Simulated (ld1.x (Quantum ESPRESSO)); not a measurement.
# Yb: generating and testing a PAW potential

Aim: build the potential from the settings below, then test how well it stands in for the atom: other configurations, scattering, ghost states and the plane-wave cutoff that it needs.

The numbers are computed with ld1.x (Quantum ESPRESSO) 7.5 (PBE, scalar-relativistic, spin-unpolarised reference atom).

### Step 1. The design

The settings as typed:

| Quantity | Value |
| --- | --- |
| element | ytterbium (Yb, Z = 70) |
| type | PAW |
| frozen core | [Kr] 4d10 |
| valence charge | 24 |
| reference configuration | 4f14 5s2 5p6 5d0 6s0 6p0 (charge +2) |
| partial waves | 5s (bound): rcut 1.60, rcutus 1.75 bohr; 6s (bound, empty): rcut 1.60, rcutus 1.75 bohr; 5p (bound): rcut 1.95, rcutus 2.10 bohr; 6p (bound, empty): rcut 1.95, rcutus 2.10 bohr; 5d (bound, empty): rcut 2.85, rcutus 3.75 bohr; 5d channel at 1.9 Ry: rcut 2.85, rcutus 3.75 bohr; 4f (bound): rcut 1.00, rcutus 1.30 bohr; 4f channel at -0.7 Ry: rcut 1.00, rcutus 1.30 bohr |
| local potential | all-electron potential smoothed inside 3.35 bohr (lloc = -1) |
| core correction | Bessel-smoothed model core, default radius (core density twice the valence density) |
| augmentation charge | PSQ, inside the norm-conserving radii |

The nodes and maxima of the atom's own shells, from an earlier all-electron run, set the scale for the radii.

All-electron outer shells of the reference configuration (PBE, scalar-relativistic, ld1.x):

```
shell  level (eV)  outermost node (bohr)  outermost maximum (bohr)
   4p     -352.82                   0.26                      0.48
   4d     -192.52                   0.24                      0.49
   5s      -69.72                   0.58                      1.07
   5p      -42.15                   0.62                      1.24
   4f      -17.63                      –                      0.49
   6s      -15.26                   1.45                      2.90
   5d      -13.38                   0.70                      1.85
   6p      -10.45                   1.75                      3.58
```

### Step 2. Generating the potential

Contents of Yb.in:

```
 &input
   title='Yb', zed=70., rel=1, dft='PBE', iswitch=3,
   config='[Xe] 4f14 5d0 6s0 6p0',
   nld=4, rlderiv=4.05, eminld=-7.0, emaxld=5.0, deld=0.02
 /
 &inputp
   pseudotype=3, lpaw=.true., tm=.true., lloc=-1, rcloc=3.35,
   nlcc=.true., new_core_ps=.true.,
   which_augfun='PSQ', rmatch_augfun_nc=.true.,
   file_pseudopw='Yb.UPF', file_wfcaegen='ae.wfc', file_wfcncgen='nc.wfc', file_beta='beta', file_chi='chi', file_wfcusgen='us.wfc'
 /
8
5S  1  0   2.00   0.00  1.60  1.75  0.0
6S  2  0   0.00   0.00  1.60  1.75  0.0
5P  2  1   6.00   0.00  1.95  2.10  0.0
6P  3  1   0.00   0.00  1.95  2.10  0.0
5D  3  2   0.00   0.00  2.85  3.75  0.0
5D  3  2   0.00   1.90  2.85  3.75  0.0
4F  4  3  14.00   0.00  1.00  1.30  0.0
4F  4  3   0.00  -0.70  1.00  1.30  0.0
 &test
   configts(1)='4f14 5s2 5p6 5d0 6s0 6p0'
 /
```

On the command line:

```sh
ld1.x < Yb.in > Yb.out
```

The output, Yb.out (without the banner and most projector matrices):

```text
     Program LD1 v.7.5
     --------------------------- All-electron run ----------------------------

     Yb
     scalar relativistic calculation

     atomic number is 70.00
     dft =PBE   lsd =0 sic =0 latt =0  beta=0.20 tr2=1.0E-14
     Exchange-correlation= PBE
                           (   1   4   3   4   0   0   0)
     mesh =1269 r(mesh) =  99.63413 a.u. xmin = -7.00 dx = 0.01250
     1 Ry =  13.60569312 eV, c = 137.03599908

     n l     nl                  e(Ry)          e(Ha)          e(eV)
     1 0     1S 1( 2.00)     -4502.5656     -2251.2828    -61260.5253
     2 0     2S 1( 2.00)      -763.7302      -381.8651    -10391.0783
     2 1     2P 1( 6.00)      -673.1642      -336.5821     -9158.8653
     3 0     3S 1( 2.00)      -172.9687       -86.4843     -2353.3584
     3 1     3P 1( 6.00)      -145.6731       -72.8365     -1981.9833
     4 0     4S 1( 2.00)       -34.8882       -17.4441      -474.6777
     4 1     4P 1( 6.00)       -25.9320       -12.9660      -352.8232
     3 2     3D 1(10.00)      -112.4673       -56.2336     -1530.1955
     5 0     5S 1( 2.00)        -5.1246        -2.5623       -69.7231
     5 1     5P 1( 6.00)        -3.0981        -1.5491       -42.1518
     4 2     4D 1(10.00)       -14.1502        -7.0751      -192.5235
     4 3     4F 1(14.00)        -1.2961        -0.6480       -17.6339
     5 2     5D 1( 0.00)        -0.9834        -0.4917       -13.3801
     6 0     6S 1( 0.00)        -1.1213        -0.5606       -15.2555
     6 1     6P 1( 0.00)        -0.7682        -0.3841       -10.4523

     final scf error:  2.8E-15 reached in  35 iterations

     Etot =  -28118.238054 Ry,  -14059.119027 Ha, -382568.118120 eV

     Ekin =   30646.788537 Ry,   15323.394269 Ha,  416970.800042 eV
     Encl =  -69148.372326 Ry,  -34574.186163 Ha, -940811.533821 eV
     Eh   =   10968.309603 Ry,    5484.154802 Ha,  149231.454542 eV
     Exc  =    -584.963869 Ry,    -292.481934 Ha,   -7958.838884 eV

     normalization and overlap integrals

     s(1S/1S) =  1.000000  <r> =   0.0197  <r2> =    0.0005  r(max) =   0.0123
     s(2S/2S) =  1.000000  <r> =   0.0833  <r2> =    0.0082  r(max) =   0.0708
     s(2P/2P) =  1.000000  <r> =   0.0741  <r2> =    0.0067  r(max) =   0.0572
     s(3S/3S) =  1.000000  <r> =   0.2167  <r2> =    0.0537  r(max) =   0.1997
     s(3P/3P) =  1.000000  <r> =   0.2162  <r2> =    0.0542  r(max) =   0.1972
     s(4S/4S) =  1.000000  <r> =   0.4879  <r2> =    0.2688  r(max) =   0.4557
     s(4P/4P) =  1.000000  <r> =   0.5183  <r2> =    0.3058  r(max) =   0.4790
     s(3D/3D) =  1.000000  <r> =   0.1961  <r2> =    0.0451  r(max) =   0.1595
     s(5S/5S) =  1.000000  <r> =   1.2073  <r2> =    1.6428  r(max) =   1.0661
     s(5P/5P) =  1.000000  <r> =   1.4402  <r2> =    2.3631  r(max) =   1.2386
     s(4D/4D) =  1.000000  <r> =   0.5602  <r2> =    0.3646  r(max) =   0.4912
     s(4F/4F) =  1.000000  <r> =   0.7802  <r2> =    0.8353  r(max) =   0.4851
     s(5D/5D) =  1.000000  <r> =   2.4237  <r2> =    6.9460  r(max) =   1.8478
     s(6S/6S) =  1.000000  <r> =   3.2266  <r2> =   11.6436  r(max) =   2.8980
     s(6P/6P) =  1.000000  <r> =   4.0229  <r2> =   18.1451  r(max) =   3.5841

     ------------------------ End of All-electron run ------------------------

     --------------------- Generating PAW atomic setup --------------------

      Generating local potential from pseudized AE potential:
      Matching radius rcloc =   3.3500

      Local pseudo, rcloc= 3.325 Estimated cut-off energy=     2.06 Ry

      Computing core charge for nlcc:

       r > 0.60 : true rho core
      Core charge pseudized with two Bessel functions
      Integrated core pseudo-charge :  26.38
      Wfc-us  5S rcutus= 1.736  Estimated cut-off energy=    17.70 Ry
      Wfc-us  6S rcutus= 1.736  Estimated cut-off energy=    34.43 Ry
      Wfc-us  5P rcutus= 2.120  Estimated cut-off energy=    18.70 Ry
      Wfc-us  6P rcutus= 2.120  Estimated cut-off energy=    34.17 Ry
      Wfc-us  5D rcutus= 3.768  Estimated cut-off energy=     8.40 Ry
      Wfc-us  5D rcutus= 3.768  Estimated cut-off energy=    11.34 Ry
      Wfc-us  4F rcutus= 1.286  Estimated cut-off energy=    96.24 Ry
      Wfc-us  4F rcutus= 1.286  Estimated cut-off energy=   108.25 Ry

     Required augmentation: PSQ   radius:    3.750000

     Q pseudized with Bessel functions
     Expected ecutrho=     566.6777 due to l1=  3   l2=  3

     Estimated PAW energy =-1010.080147 Ryd

     The PAW screened D coefficients
    -2.47727    -0.51203     0.00000     0.00000     0.00000     0.00000
     0.00000     0.00000
    -0.51203    -0.32015     0.00000     0.00000     0.00000     0.00000
     0.00000     0.00000
     0.00000     0.00000    -2.74052    -0.82989     0.00000     0.00000
     0.00000     0.00000
     0.00000     0.00000    -0.82989    -0.61440     0.00000     0.00000
     0.00000     0.00000
     0.00000     0.00000     0.00000     0.00000    -0.66058    -0.05700
     0.00000     0.00000
     0.00000     0.00000     0.00000     0.00000    -0.05700     0.36427
     0.00000     0.00000
     0.00000     0.00000     0.00000     0.00000     0.00000     0.00000
    -5.98504    -2.86645
     0.00000     0.00000     0.00000     0.00000     0.00000     0.00000
    -2.86645    -1.50255

     The PAW descreened D coefficients (US)
    -4.98906    -1.63045     0.00000     0.00000     0.00000     0.00000
     0.00000     0.00000
    -1.63045    -0.67313     0.00000     0.00000     0.00000     0.00000
     0.00000     0.00000
     0.00000     0.00000    -2.31480    -2.24696     0.00000     0.00000
     0.00000     0.00000
     0.00000     0.00000    -2.24696    -1.43986     0.00000     0.00000
     0.00000     0.00000
     0.00000     0.00000     0.00000     0.00000     0.51507     1.46775
     0.00000     0.00000
     0.00000     0.00000     0.00000     0.00000     1.46775     1.91287
     0.00000     0.00000
     0.00000     0.00000     0.00000     0.00000     0.00000     0.00000
    -3.75683    -1.59059
     0.00000     0.00000     0.00000     0.00000     0.00000     0.00000
    -1.59059    -0.77344

     ------------------- End of pseudopotential generation -------------------

     [... the all-electron block is printed once more ...]


     Computing logarithmic derivative in   4.03608
     Computing logarithmic derivative in   4.03608
     Computing the partial wave expansion
     R is outside the sphere for l=    0 j= 0.00
     R is outside the sphere for l=    0 j= 0.00
     R is outside the sphere for l=    1 j= 0.00
     R is outside the sphere for l=    1 j= 0.00
     R is outside the sphere for l=    2 j= 0.00
     R is outside the sphere for l=    2 j= 0.00
     R is outside the sphere for l=    3 j= 0.00
     R is outside the sphere for l=    3 j= 0.00

     ---------------------- Testing the pseudopotential ----------------------

     Yb
     scalar relativistic calculation

     atomic number is 70.00   valence charge is 24.00
     dft = SLA  PW   PBX  PBC   lsd =0 sic =0 latt =0  beta=0.20 tr2=1.0E-14
     mesh =1269 r(mesh) =  99.63413 xmin = -7.00 dx = 0.01250

     n l     nl             e AE (Ry)        e PS (Ry)    De AE-PS (Ry)
     4 3     4F   1(14.00)       -1.29606       -1.29608        0.00002
     1 0     5S   1( 2.00)       -5.12455       -5.12457        0.00002
     2 1     5P   1( 6.00)       -3.09810       -3.09812        0.00001
     3 2     5D   1( 0.00)       -0.98342       -0.98343        0.00001
     2 0     6S   1( 0.00)       -1.12126       -1.12128        0.00002
     3 1     6P   1( 0.00)       -0.76823       -0.76831        0.00008

     eps = 4.4E-15  iter = 14

     Etot =  -28118.238054 Ry,  -14059.119027 Ha, -382568.118120 eV
     Etotps = -1010.080150 Ry,    -505.040075 Ha,  -13742.840545 eV

     Ekin =     891.295443 Ry,     445.647722 Ha,   12126.692282 eV
     Encl =   -1771.398203 Ry,    -885.699101 Ha,  -24101.100348 eV
     Ehrt =     454.986445 Ry,     227.493223 Ha,    6190.405949 eV
     Ecxc =    -584.963835 Ry,    -292.481918 Ha,   -7958.838427 eV
     (Ecc =    -111.356802 Ry,     -55.678401 Ha,   -1515.086472 eV)

     ---------------------- End of pseudopotential test ----------------------
```

Run time: 3.2 s. Hardware: 1 thread of Neoverse-V1, shared host. This counts the later configuration tests of the new file too.

Partial waves on a coarse radial grid (AE all-electron, PS pseudo):

```tsv
r (bohr)	6s AE	6s PS	5d AE	5d PS
0.188	-0.1147	-0.2294	0.0926	0.0009
0.375	0.1953	-0.4075	-0.2470	0.0073
0.562	0.0046	-0.5015	-0.1760	0.0235
0.750	-0.2444	-0.5014	0.0647	0.0529
0.938	-0.3234	-0.4196	0.2908	0.0965
1.125	-0.2594	-0.2838	0.4572	0.1528
1.312	-0.1194	-0.1213	0.5670	0.2188
1.500	0.0466	0.0474	0.6321	0.2903
1.688	0.2073	0.2073	0.6637	0.3611
1.875	0.3462	0.3462	0.6714	0.4253
2.062	0.4581	0.4581	0.6624	0.4779
2.250	0.5424	0.5424	0.6420	0.5155
2.438	0.6005	0.6005	0.6140	0.5357
2.625	0.6352	0.6352	0.5813	0.5386
2.812	0.6504	0.6504	0.5456	0.5261
3.000	0.6494	0.6494	0.5080	0.5014
3.188	0.6353	0.6353	0.4697	0.4686
3.375	0.6113	0.6113	0.4316	0.4319
3.562	0.5801	0.5801	0.3943	0.3945
3.750	0.5438	0.5438	0.3582	0.3582
3.938	0.5046	0.5046	0.3238	0.3238
4.125	0.4643	0.4643	0.2916	0.2916
4.312	0.4240	0.4240	0.2615	0.2615
4.500	0.3845	0.3845	0.2336	0.2336
4.688	0.3466	0.3466	0.2081	0.2081
4.875	0.3109	0.3109	0.1849	0.1849
```

(Part 1 of 2 ends here.)
